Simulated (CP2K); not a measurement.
**GeH2SCl2 (SMILES [SH][GeH]([Cl])[Cl]) at PM3**

Aim: the energy change on altering one bond length of GeH2SCl2 at PM3, from 2 runs. 

The calculation is run with CP2K 2026.2.

4 further runs of the same task are left out: 1 that didn't finish, 3 set aside as unsound or not needed.

### 1 Starting point

GeH2SCl2 has 6 atoms, charge 0, and is taken as a singlet. SMILES: `[SH][GeH]([Cl])[Cl]`. Geometry: a GFN2-xTB relaxation, a rough one for these elements and not checked as a minimum. This is one conformer, not always the lowest.

Bond lengths: S1–Ge2 2.229 Å, Ge2–Cl3 2.103 Å, Ge2–Cl4 2.124 Å, S1–H5 1.328 Å, Ge2–H6 1.532 Å. Angles: S1–Ge2–Cl3 109.0°, S1–Ge2–Cl4 110.4°, Cl3–Ge2–Cl4 108.9°, S1–Ge2–H6 111.3°, Cl3–Ge2–H6 109.3°, Cl4–Ge2–H6 107.8°, Ge2–S1–H5 93.6°.

### 2 Energy and forces at PM3

Input file gas.inp:

```
&GLOBAL
    PROJECT_NAME gas
    RUN_TYPE ENERGY_FORCE
    PRINT_LEVEL MEDIUM
&END
&FORCE_EVAL
    METHOD QS
    &DFT
        &QS
            METHOD PM3
            EPS_DEFAULT 1.0E-10
            &SE
                &COULOMB
                    CUTOFF [angstrom] 50
                    RC_RANGE [angstrom] 0
                &END
                &EXCHANGE
                    CUTOFF [angstrom] 50
                    RC_RANGE [angstrom] 0
                &END
            &END
        &END
        &POISSON
            PERIODIC NONE
            POISSON_SOLVER ANALYTIC
        &END
        # SCF settings
        &SCF
            SCF_GUESS ATOMIC
            EPS_SCF 1.0E-06
            MAX_SCF 80
            ADDED_MOS 8
            &DIAGONALIZATION
                ALGORITHM STANDARD
            &END
            &MIXING
                METHOD DIRECT_P_MIXING
                ALPHA 0.4
            &END
        &END
        # extra output
        &PRINT
            &MOMENTS
                PERIODIC F
                REFERENCE COM
                MAX_MOMENT 1
            &END
            &MO ON
                ENERGIES T
                OCCUPATION_NUMBERS T
                NDIGITS 6
                &EACH
                    QS_SCF 0
                &END
                ADD_LAST NUMERIC
            &END
            &HIRSHFELD OFF
            &END
        &END
    &END
    &SUBSYS
        &CELL
            ABC 13.4 13.4 12.9
            PERIODIC NONE
        &END
        &COORD
            S      6.362690     8.096550     4.993345
            Ge     6.513500     6.437100     6.474405
            Cl     8.397050     5.520110     6.285845
            Cl     5.002950     4.987360     6.118525
            H      5.122610     8.412640     5.348725
            H      6.341560     6.952340     7.906655
        &END
    &END
    # extra output
    &PRINT
        &FORCES ON
        &END
    &END
&END
```

Started as:

```bash
$ OMP_NUM_THREADS=1 cp2k.psmp -i gas.inp > gas.out 2>&1
```

What it wrote:

```text
CP2K| version string:                                       CP2K version 2026.2
[...]
 GLOBAL| Method name                                                        CP2K
[...]
 GLOBAL| Run type                                                   ENERGY_FORCE
[...]
 *** WARNING in qs_environment.F:2210 :: More added MOs requested than     ***
 *** available. The full set of unoccupied MOs will be used. Use           ***
 *** 'ADDED_MOS -1' to always use all available MOs and to get rid of this ***
[...]
                             - Atoms:                                          6
[...]
                             - Spherical basis functions:                     18
[...]
 Number of electrons:                                                         26
[...]
     1 P_Mix/Diag. 0.40E+00    0.0     0.87041018       -31.4223600792 -3.14E+01
[...]
    21 DIIS/Diag.  0.14E-06    0.0     0.00000048       -34.5548364709 -6.35E-12
  *** SCF run converged in    21 steps ***
  Core-core repulsion energy [eV]:                           1167.65274062662775
  Core Hamiltonian energy [eV]:                             -1416.44794968905217
  Two-electron integral energy [eV]:                        -1382.97942049741232
  Electronic energy [eV]:                                   -2107.93765993775833
  Total energy [eV]:                                         -940.28491931113024
  Atomic reference energy [eV]:                               937.79930474003254
  Heat of formation [kcal/mol]:                               -57.31963824988713
[...]
 SE_DIPOLE| Moment [Debye]          1.15711418      -1.45477256      -1.64157179
 SE_DIPOLE| Derivative [a.u.]       0.00000000       0.00000000       0.00000000
 ENERGY| Total FORCE_EVAL ( QS ) energy [hartree]            -34.554836470934802
 FORCES| Atomic forces [hartree/bohr]
 FORCES|   Atom     x               y               z               |f|
 FORCES|      1 -5.88440778E-03  8.87464806E-03 -5.47476979E-03   1.19732509E-02
 FORCES|      2 -1.43105736E-03  7.23240856E-03  1.65440567E-02   1.81124673E-02
 FORCES|      3  1.14466082E-02 -6.37290049E-03 -1.01720731E-03   1.31405255E-02
 FORCES|      4 -7.79086464E-03 -8.92861061E-03 -1.30319902E-03   1.19212410E-02
 FORCES|      5  3.29218924E-03  2.09766187E-03 -3.09067395E-03   4.97905220E-03
 FORCES|      6  3.67532362E-04 -2.90320739E-03 -5.65820665E-03   6.37016449E-03
 FORCES| Sum    -3.46944695E-17 -2.77555756E-16  1.31838984E-16
 FORCES| Total atomic force                                       3.09228753E-16
[...]
```

Run time: 0.28 s. Hardware: 1 thread of Arm Neoverse V1, shared host.

### 3 The distorted shape at the same level

Input file job.inp:

```
&GLOBAL
    PROJECT_NAME job
    RUN_TYPE ENERGY_FORCE
    PRINT_LEVEL MEDIUM
&END GLOBAL

&FORCE_EVAL
    METHOD Quickstep
    &DFT
        ! Quickstep
        &QS
            METHOD PM3
            EPS_DEFAULT 1.0E-10
            &SE
                &COULOMB
                    CUTOFF [angstrom] 50
                    RC_RANGE [angstrom] 0
                &END COULOMB
                &EXCHANGE
                    CUTOFF [angstrom] 50
                    RC_RANGE [angstrom] 0
                &END EXCHANGE
            &END SE
        &END QS
        ! cluster boundary conditions
        &POISSON
            PERIODIC NONE
            POISSON_SOLVER ANALYTIC
        &END POISSON
        ! SCF settings
        &SCF
            SCF_GUESS ATOMIC
            EPS_SCF 1.0E-06
            MAX_SCF 80
            ADDED_MOS 8
            &DIAGONALIZATION
                ALGORITHM STANDARD
            &END DIAGONALIZATION
            &MIXING
                METHOD DIRECT_P_MIXING
                ALPHA 0.4
            &END MIXING
        &END SCF
        ! extra output
        &PRINT
            &MOMENTS
                PERIODIC F
                REFERENCE COM
                MAX_MOMENT 1
            &END MOMENTS
            &MO ON
                ENERGIES T
                OCCUPATION_NUMBERS T
                NDIGITS 6
                &EACH
                    QS_SCF 0
                &END EACH
                ADD_LAST NUMERIC
            &END MO
            &HIRSHFELD OFF
            &END HIRSHFELD
        &END PRINT
    &END DFT
    ! structure
    &SUBSYS
        ! vacuum box
        &CELL
            ABC 14 13.6 12.9
            PERIODIC NONE
        &END CELL
        &COORD
            S      6.974906     8.101717     4.993345
            Ge     7.125716     6.442268     6.474405
            Cl     9.009266     5.525278     6.285845
            Cl     5.615166     4.992528     6.118525
            H      4.990734     8.607472     5.561965
            H      6.953776     6.957508     7.906655
        &END COORD
    &END SUBSYS
    &PRINT
        &FORCES ON
        &END FORCES
    &END PRINT
&END FORCE_EVAL
```

Started as:

```bash
$ OMP_NUM_THREADS=1 cp2k.psmp -i job.inp > job.out 2>&1
```

What it wrote:

```text
CP2K| version string:                                       CP2K version 2026.2
[...]
 GLOBAL| Method name                                                        CP2K
[...]
 GLOBAL| Run type                                                   ENERGY_FORCE
[...]
 *** WARNING in qs_environment.F:2210 :: More added MOs requested than     ***
 *** available. The full set of unoccupied MOs will be used. Use           ***
 *** 'ADDED_MOS -1' to always use all available MOs and to get rid of this ***
[...]
                             - Atoms:                                          6
[...]
                             - Spherical basis functions:                     18
[...]
 Number of electrons:                                                         26
[...]
     1 P_Mix/Diag. 0.40E+00    0.0     0.78673205       -31.5047315071 -3.15E+01
[...]
    21 DIIS/Diag.  0.20E-06    0.0     0.00000059       -34.4456422008 -3.28E-12
  *** SCF run converged in    21 steps ***
  Core-core repulsion energy [eV]:                           1146.98543850234023
  Core Hamiltonian energy [eV]:                             -1416.58307287656180
  Two-electron integral energy [eV]:                        -1335.43191547532092
  Electronic energy [eV]:                                   -2084.29903061422237
  Total energy [eV]:                                         -937.31359211188203
  Atomic reference energy [eV]:                               937.79930474003254
  Heat of formation [kcal/mol]:                                11.20080018145958
[...]
 SE_DIPOLE| Moment [Debye]          1.95898054      -1.82240073      -1.78460690
 SE_DIPOLE| Derivative [a.u.]       0.00000000       0.00000000       0.00000000
 ENERGY| Total FORCE_EVAL ( QS ) energy [hartree]            -34.445642200812102
 FORCES| Atomic forces [hartree/bohr]
 FORCES|   Atom     x               y               z               |f|
 FORCES|      1 -8.86802128E-02  2.91663860E-02  1.93904694E-02   9.53459413E-02
 FORCES|      2 -2.67857831E-03  1.11510819E-02  1.39500762E-02   1.80589599E-02
 FORCES|      3  1.18360758E-02 -6.82410170E-03 -8.79134358E-04   1.36906513E-02
 FORCES|      4 -8.11943485E-03 -9.00335448E-03 -1.34764706E-03   1.21984330E-02
 FORCES|      5  8.72321566E-02 -2.15406278E-02 -2.55656180E-02   9.34186738E-02
 FORCES|      6  4.09993558E-04 -2.94938393E-03 -5.54814618E-03   6.29673617E-03
 FORCES| Sum     5.96744876E-16 -8.32667268E-17  2.49800181E-16
 FORCES| Total atomic force                                       6.52256027E-16
[...]
```

Run time: 0.28 s. Hardware: 1 thread of Arm Neoverse V1, shared host.

### 4 What came out

Level: PM3.

| quantity | value |
| --- | --- |
| first shape: total energy | -34.55484 Eh |
| first shape: dipole moment | 2.48 D |
| first shape: HOMO energy | -10.02 eV |
| first shape: LUMO energy | -2.60 eV |
| first shape: HOMO–LUMO gap | 7.42 eV |
| first shape: heat of formation at this unrelaxed shape | -57.3 kcal/mol |
| first shape: largest force on an atom | 0.931 eV/Å |
| distorted shape: total energy | -34.44564 Eh |
| distorted shape: dipole moment | 3.22 D |
| distorted shape: HOMO energy | -9.88 eV |
| distorted shape: LUMO energy | -2.53 eV |
| distorted shape: HOMO–LUMO gap | 7.35 eV |
| distorted shape: heat of formation at this unrelaxed shape | 11.2 kcal/mol |
| distorted shape: largest force on an atom | 4.903 eV/Å |
| energy change with the S1–H5 bond stretched from 1.328 to 2.125 Å | 2.971 eV |

What this shows: One bond (distorted shape) is far stretched, which a spin-restricted single reference describes badly. With the S1–H5 bond stretched from 1.328 to 2.125 Å the energy rises by 2.97 eV (287 kJ/mol). The first shape isn't relaxed at this level, so the change isn't measured from a minimum. A restricted reference can't describe the breaking bond well at this length. The largest force (first shape) is 0.93 eV/Å: the shape isn't a stationary point for this species at this level.
